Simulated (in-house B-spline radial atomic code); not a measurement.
**Lr⁸⁶⁺: excited configurations in jj coupling**

Wanted: excitation energies of Lr⁸⁶⁺ as differences of total energies (ΔSCF).

Method: Dirac-Hartree-Fock, average of configuration, Fermi nucleus, basis-set limit. Code: in-house B-spline radial atomic code version 1.

## 1. Starting point

| Item | Value |
| --- | --- |
| element | lawrencium (Z = 103) |
| charge | +86 |
| electrons | 17 |
| configuration | 1s2 2s2 2p6 3s2 3p-2 3p+3 |
| Hamiltonian | Dirac-Coulomb |
| nucleus | Fermi, rms radius 5.947 fm |

In configurations, a minus sign after the shell means j = l − 1/2 and a plus sign j = l + 1/2; the count of electrons follows.

The run's settings:

```ini
Z = 103
electrons = 17.0
configuration = 1s2 2s2 2p6 3s2 3p-2 3p+3
hamiltonian = dirac
method = hf
spin_polarised = False
nucleus = fermi
rms_radius = 5.946506266393366
mass_number = 266
atomic_mass = 266.119874
speed_of_light = 137.035999084
```

This reference run was done before. Its total energy is -27601.798685 hartree, and its levels are (the highest eight at most):

| orbital | occupation | energy (eV) | <r> (bohr) |
| --- | --- | --- | --- |
| 1s1/2 | 2 | -162607.5 | 0.01143 |
| 2s1/2 | 2 | -38467.4 | 0.04664 |
| 2p1/2 | 2 | -37570.9 | 0.03705 |
| 2p3/2 | 4 | -30611.6 | 0.04857 |
| 3s1/2 | 2 | -15146.7 | 0.1170 |
| 3p1/2 | 2 | -14795.1 | 0.1084 |
| 3p3/2 | 3 | -12919.4 | 0.1260 |

## 2. Configuration 1s2 2s2 2p-2 2p+3 3s2 3p-1 3p+4 6p+1

Settings: those of step 1 with these lines changed.

```diff
@@ -2,3 +2,3 @@
 electrons = 17.0
-configuration = 1s2 2s2 2p6 3s2 3p-2 3p+3
+configuration = 1s2 2s2 2p-2 2p+3 3s2 3p-1 3p+4 6p+1
 hamiltonian = dirac
```

From the run's result record (rounded, not every field):

```text
{
  "status": "converged",
  "scf [iteration, energy, orbital gradient]": [
    [1, -26457.43152, 22.6],
    [2, -26519.4923233, 0.774],
    [3, -26519.5450798, 0.374],
    [4, -26519.5574002, 0.181],
    [5, -26519.5611483, 0.0062],
    [6, -26519.5611526, 7.75e-06],
    [7, -26519.5611526, 7.37e-08]
  ],
  "energy [hartree]": {"total": -26519.5611526, "kinetic": 37583.0155919, "nuclear": -65821.0805281, "coulomb": 1956.17181143, "exact_exchange": -237.668027874},
  "breit [hartree]": {"gaunt": 47.81384, "retardation": -4.169084, "frequency_dependence": -1.337675},
  "qed [hartree]": {"self_energy": 55.2758, "uehling": -16.90705, "wichmann_kroll": 1.006745},
  "recoil [hartree]": 0.03664649,
  "total_with_corrections [hartree]": -26437.8419208,
  "orbitals [hartree, bohr; first row names the columns]": [
    ["name", "occ", "eps", "<r>"],
    ["1s1/2", 2.0, -5999.5377, 0.011422],
    ["2s1/2", 2.0, -1429.0557, 0.046491],
    ["2p1/2", 2.0, -1398.5297, 0.036936],
    ["2p3/2", 3.0, -1141.5275, 0.048456],
    ["3s1/2", 2.0, -564.56437, 0.11621],
    ["3p1/2", 1.0, -552.878, 0.10748],
    ["3p3/2", 4.0, -481.97413, 0.12486],
    ["6p3/2", 1.0, -112.32555, 0.56839]
  ],
  "sum_r [bohr^k]": {"-1": 639.4248, "1": 1.742808, "2": 0.4980472},
  "energy_minus_base [hartree]": 1082.23753,
  "energy_minus_base_with_corrections [hartree]": 1078.60677
}
```

Wall time 0.28 s (1 thread, shared host).

energy_minus_base is the energy less that of the reference run.

## 3. 1s2 2s2 2p6 3s1 3p-1 3p+4 5g-1

Settings: those of step 2 with these lines changed.

```diff
@@ -2,3 +2,3 @@
 electrons = 17.0
-configuration = 1s2 2s2 2p-2 2p+3 3s2 3p-1 3p+4 6p+1
+configuration = 1s2 2s2 2p6 3s1 3p-1 3p+4 5g-1
 hamiltonian = dirac
```

From the record:

```text
{
  "status": "converged",
  "scf [iteration, energy, orbital gradient]": [
    [1, -27065.3990609, 21.9],
    [2, -27128.8928966, 0.773],
    [3, -27128.9610486, 0.372],
    [4, -27128.9768235, 0.179],
    [5, -27128.9815664, 0.0064],
    [6, -27128.9815733, 8.11e-06],
    [7, -27128.9815733, 8.73e-08]
  ],
  "energy [hartree]": {"total": -27128.9815733, "kinetic": 37972.2665359, "nuclear": -66935.3810259, "coulomb": 2085.06997954, "exact_exchange": -250.9370628},
  "breit [hartree]": {"gaunt": 50.17495, "retardation": -4.520724, "frequency_dependence": -1.695147},
  "qed [hartree]": {"self_energy": 54.65876, "uehling": -16.57479, "wichmann_kroll": 0.9888668},
  "recoil [hartree]": 0.03651801,
  "total_with_corrections [hartree]": -27045.9131313,
  "orbitals [hartree, bohr; first row names the columns]": [
    ["name", "occ", "eps", "<r>"],
    ["1s1/2", 2.0, -5986.265, 0.011426],
    ["2s1/2", 2.0, -1420.7161, 0.046623],
    ["2p1/2", 2.0, -1388.0197, 0.037044],
    ["2p3/2", 4.0, -1132.3801, 0.04846],
    ["3s1/2", 1.0, -561.30475, 0.11655],
    ["3p1/2", 1.0, -548.31729, 0.10794],
    ["3p3/2", 4.0, -478.21294, 0.12552],
    ["5g7/2", 1.0, -152.85293, 0.31049]
  ],
  "sum_r [bohr^k]": {"-1": 650.2347, "1": 1.421072, "2": 0.2286365},
  "energy_minus_base [hartree]": 472.817112,
  "energy_minus_base_with_corrections [hartree]": 470.53556
}
```

Wall time 0.33 s (1 thread, shared host).

## 4. Configuration 1s2 2s2 2p6 3s2 3p+4 7g+1

Settings: those of step 3 with these lines changed.

```diff
@@ -2,3 +2,3 @@
 electrons = 17.0
-configuration = 1s2 2s2 2p6 3s1 3p-1 3p+4 5g-1
+configuration = 1s2 2s2 2p6 3s2 3p+4 7g+1
 hamiltonian = dirac
```

From the record:

```text
{
  "status": "converged",
  "scf [iteration, energy, orbital gradient]": [
    [1, -27002.0263459, 20.6],
    [2, -27066.3464721, 0.541],
    [3, -27066.3916096, 0.262],
    [4, -27066.4022169, 0.127],
    [5, -27066.4054734, 0.00382],
    [6, -27066.4054764, 5.74e-06],
    [7, -27066.4054764, 3.67e-08]
  ],
  "energy [hartree]": {"total": -27066.4054764, "kinetic": 37913.9590386, "nuclear": -66774.9222247, "coulomb": 2054.66012141, "exact_exchange": -260.102411783},
  "breit [hartree]": {"gaunt": 49.67821, "retardation": -4.482532, "frequency_dependence": -1.717686},
  "qed [hartree]": {"self_energy": 55.43398, "uehling": -16.81395, "wichmann_kroll": 1.000751},
  "recoil [hartree]": 0.03750584,
  "total_with_corrections [hartree]": -26983.2692022,
  "orbitals [hartree, bohr; first row names the columns]": [
    ["name", "occ", "eps", "<r>"],
    ["1s1/2", 2.0, -5989.7013, 0.011424],
    ["2s1/2", 2.0, -1423.5732, 0.046575],
    ["2p1/2", 2.0, -1390.1018, 0.037044],
    ["2p3/2", 4.0, -1134.9261, 0.048446],
    ["3s1/2", 2.0, -562.51789, 0.11658],
    ["3p3/2", 4.0, -480.63991, 0.12541],
    ["7g9/2", 1.0, -77.795492, 0.72227]
  ],
  "sum_r [bohr^k]": {"-1": 648.6835, "1": 1.840923, "2": 0.7155683},
  "energy_minus_base [hartree]": 535.393209,
  "energy_minus_base_with_corrections [hartree]": 533.179489
}
```

Wall time 0.31 s (1 thread, shared host).

## 5. Configuration 1s2 2s2 2p-2 2p+3 3s2 3p-1 3p+4 5g+1

Settings: those of step 4 with these lines changed.

```diff
@@ -2,3 +2,3 @@
 electrons = 17.0
-configuration = 1s2 2s2 2p6 3s2 3p+4 7g+1
+configuration = 1s2 2s2 2p-2 2p+3 3s2 3p-1 3p+4 5g+1
 hamiltonian = dirac
```

From the record:

```text
{
  "status": "converged",
  "scf [iteration, energy, orbital gradient]": [
    [1, -26497.1870543, 22.6],
    [2, -26559.4376102, 0.739],
    [3, -26559.4827753, 0.358],
    [4, -26559.4933761, 0.174],
    [5, -26559.4966249, 0.00544],
    [6, -26559.4966281, 6.35e-06],
    [7, -26559.4966281, 1.04e-07]
  ],
  "energy [hartree]": {"total": -26559.4966281, "kinetic": 37617.4774082, "nuclear": -65913.9008979, "coulomb": 1974.41307333, "exact_exchange": -237.486211736},
  "breit [hartree]": {"gaunt": 47.72006, "retardation": -4.149011, "frequency_dependence": -1.326542},
  "qed [hartree]": {"self_energy": 55.25999, "uehling": -16.90743, "wichmann_kroll": 1.006745},
  "recoil [hartree]": 0.03680226,
  "total_with_corrections [hartree]": -26477.8560136,
  "orbitals [hartree, bohr; first row names the columns]": [
    ["name", "occ", "eps", "<r>"],
    ["1s1/2", 2.0, -5998.6031, 0.011422],
    ["2s1/2", 2.0, -1427.9586, 0.046488],
    ["2p1/2", 2.0, -1397.4818, 0.036932],
    ["2p3/2", 3.0, -1140.4128, 0.048453],
    ["3s1/2", 2.0, -563.2929, 0.1162],
    ["3p1/2", 1.0, -551.62552, 0.10746],
    ["3p3/2", 4.0, -480.693, 0.12486],
    ["5g9/2", 1.0, -152.26093, 0.31251]
  ],
  "sum_r [bohr^k]": {"-1": 640.326, "1": 1.486875, "2": 0.2417313},
  "energy_minus_base [hartree]": 1042.30206,
  "energy_minus_base_with_corrections [hartree]": 1038.59268
}
```

Run time: 0.31 s. Hardware: 1 thread, shared host.

## 6. Configuration 1s2 2s2 2p-1 2p+4 3s2 3p6

Settings: those of step 5 with these lines changed.

```diff
@@ -2,3 +2,3 @@
 electrons = 17.0
-configuration = 1s2 2s2 2p-2 2p+3 3s2 3p-1 3p+4 5g+1
+configuration = 1s2 2s2 2p-1 2p+4 3s2 3p6
 hamiltonian = dirac
```

From the record:

```text
{
  "status": "converged",
  "scf [iteration, energy, orbital gradient]": [
    [1, -26635.6548551, 19.3],
    [2, -26699.0768636, 0.917],
    [3, -26699.1146815, 0.446],
    [4, -26699.1236281, 0.217],
    [5, -26699.1264033, 0.00642],
    [6, -26699.1264052, 1.71e-05],
    [7, -26699.1264052, 3.42e-07]
  ],
  "energy [hartree]": {"total": -26699.1264052, "kinetic": 37203.5258071, "nuclear": -65696.8818796, "coulomb": 2038.78145032, "exact_exchange": -244.551783005},
  "breit [hartree]": {"gaunt": 46.6109, "retardation": -4.331547, "frequency_dependence": -1.706662},
  "qed [hartree]": {"self_energy": 55.23966, "uehling": -16.7341, "wichmann_kroll": 0.9944914},
  "recoil [hartree]": 0.03798373,
  "total_with_corrections [hartree]": -26619.0156818,
  "orbitals [hartree, bohr; first row names the columns]": [
    ["name", "occ", "eps", "<r>"],
    ["1s1/2", 2.0, -5998.172, 0.011418],
    ["2s1/2", 2.0, -1423.5367, 0.04648],
    ["2p1/2", 1.0, -1395.0233, 0.037007],
    ["2p3/2", 4.0, -1135.4988, 0.048279],
    ["3s1/2", 2.0, -560.17532, 0.11642],
    ["3p1/2", 2.0, -546.90363, 0.10776],
    ["3p3/2", 4.0, -477.57577, 0.12532]
  ],
  "sum_r [bohr^k]": {"-1": 638.216, "1": 1.29558, "2": 0.1504038},
  "energy_minus_base [hartree]": 902.67228,
  "energy_minus_base_with_corrections [hartree]": 897.433009
}
```

Run time: 0.26 s. Hardware: 1 thread, shared host.

Radial density 4πr²n(r) and radial functions P(r) = rR(r):

| r (bohr) | 4πr²n | 2p3/2 | 3p3/2 |
| --- | --- | --- | --- |
| 0.000852 | 35.44 | 0.0242 | 0.0145 |
| 0.00118 | 51.35 | 0.0435 | 0.0261 |
| 0.00164 | 72.47 | 0.0783 | 0.0469 |
| 0.00228 | 98.33 | 0.1396 | 0.0834 |
| 0.00317 | 126.5 | 0.2458 | 0.1466 |
| 0.00441 | 151.4 | 0.4257 | 0.2530 |
| 0.00612 | 164.7 | 0.7170 | 0.4235 |
| 0.00850 | 160.1 | 1.1696 | 0.6841 |
| 0.0118 | 141.5 | 1.8214 | 1.0467 |
| 0.0164 | 129.2 | 2.6662 | 1.4819 |
| 0.0228 | 143.9 | 3.5752 | 1.8569 |
| 0.0316 | 167.0 | 4.2413 | 1.8913 |
| 0.0440 | 144.9 | 4.2633 | 1.2074 |
| 0.0611 | 87.29 | 3.4027 | -0.3427 |
| 0.0848 | 76.30 | 1.9808 | -2.2008 |
| 0.118 | 82.54 | 0.7396 | -3.1143 |
| 0.164 | 38.29 | 0.1514 | -2.3584 |
| 0.227 | 5.333 | 0.0140 | -0.9531 |
| 0.316 | 0.1441 | 0.0004 | -0.1681 |
| 0.439 | 0.0004646 | 0.0000 | -0.0101 |

Clear maxima of the radial density (full grid of the record): 0.0072, 0.032, 0.10 bohr.

## 7. Run with 1s2 2s2 2p6 3s2 3p-1 3p+4

Settings: those of step 6 with these lines changed.

```diff
@@ -2,3 +2,3 @@
 electrons = 17.0
-configuration = 1s2 2s2 2p-1 2p+4 3s2 3p6
+configuration = 1s2 2s2 2p6 3s2 3p-1 3p+4
 hamiltonian = dirac
```

From the record:

```text
{
  "status": "converged",
  "scf [iteration, energy, orbital gradient]": [
    [1, -27470.96243, 21.7],
    [2, -27533.1932807, 0.766],
    [3, -27533.2563307, 0.369],
    [4, -27533.2709579, 0.178],
    [5, -27533.2753703, 0.0062],
    [6, -27533.2753764, 6.77e-06],
    [7, -27533.2753764, 6.99e-08]
  ],
  "energy [hartree]": {"total": -27533.2753764, "kinetic": 38632.3952853, "nuclear": -68084.434855, "coulomb": 2184.11429199, "exact_exchange": -265.350098657},
  "breit [hartree]": {"gaunt": 51.1293, "retardation": -4.639957, "frequency_dependence": -1.678995},
  "qed [hartree]": {"self_energy": 55.63295, "uehling": -16.88221, "wichmann_kroll": 1.005786},
  "recoil [hartree]": 0.03712663,
  "total_with_corrections [hartree]": -27448.6713776,
  "orbitals [hartree, bohr; first row names the columns]": [
    ["name", "occ", "eps", "<r>"],
    ["1s1/2", 2.0, -5978.2757, 0.011426],
    ["2s1/2", 2.0, -1414.918, 0.046623],
    ["2p1/2", 2.0, -1381.4771, 0.037076],
    ["2p3/2", 4.0, -1126.3525, 0.048511],
    ["3s1/2", 2.0, -557.18814, 0.11691],
    ["3p1/2", 1.0, -544.72281, 0.10829],
    ["3p3/2", 4.0, -475.16518, 0.12592]
  ],
  "sum_r [bohr^k]": {"-1": 661.3983, "1": 1.230093, "2": 0.1397085},
  "energy_minus_base [hartree]": 68.5233088,
  "energy_minus_base_with_corrections [hartree]": 67.7773132
}
```

It took 0.21 s on 1 thread, shared host.

## 8. All configurations in order

| net move | configuration | energy above the reference (eV) | with Breit, QED, recoil (eV) | largest <r> (bohr) |
| --- | --- | --- | --- | --- |
| 3p1/2 → 3p3/2 | 1s2 2s2 2p6 3s2 3p-1 3p+4 | 1864.61 | 1844.31 | 0.126 |
| 3p1/2, 3s → 3p3/2, 5g7/2 | 1s2 2s2 2p6 3s1 3p-1 3p+4 5g-1 | 12866.0 | 12803.9 | 0.310 |
| 2×3p1/2 → 3p3/2, 7g9/2 | 1s2 2s2 2p6 3s2 3p+4 7g+1 | 14568.8 | 14508.6 | 0.722 |
| 2p1/2 → 3p3/2 | 1s2 2s2 2p-1 2p+4 3s2 3p6 | 24563.0 | 24420.4 | 0.125 |
| 2p3/2, 3p1/2 → 3p3/2, 5g9/2 | 1s2 2s2 2p-2 2p+3 3s2 3p-1 3p+4 5g+1 | 28362.5 | 28261.5 | 0.313 |
| 2p3/2, 3p1/2 → 3p3/2, 6p3/2 | 1s2 2s2 2p-2 2p+3 3s2 3p-1 3p+4 6p+1 | 29449.2 | 29350.4 | 0.568 |

**Reading.** The lowest of them is 3p1/2 → 3p3/2 at 1864.61 eV and the highest 2p3/2, 3p1/2 → 3p3/2, 6p3/2 at 29449.2 eV. Koopmans' estimate of the ionisation threshold is 12919.4 eV; 4 configurations exceed it by over 2 % and could autoionise. Two partly filled shells share a symmetry and can mix in the average, which may lower the energy, for: 2p3/2, 3p1/2 → 3p3/2, 6p3/2. These are averages over configurations, without correlation, not spectroscopic levels.
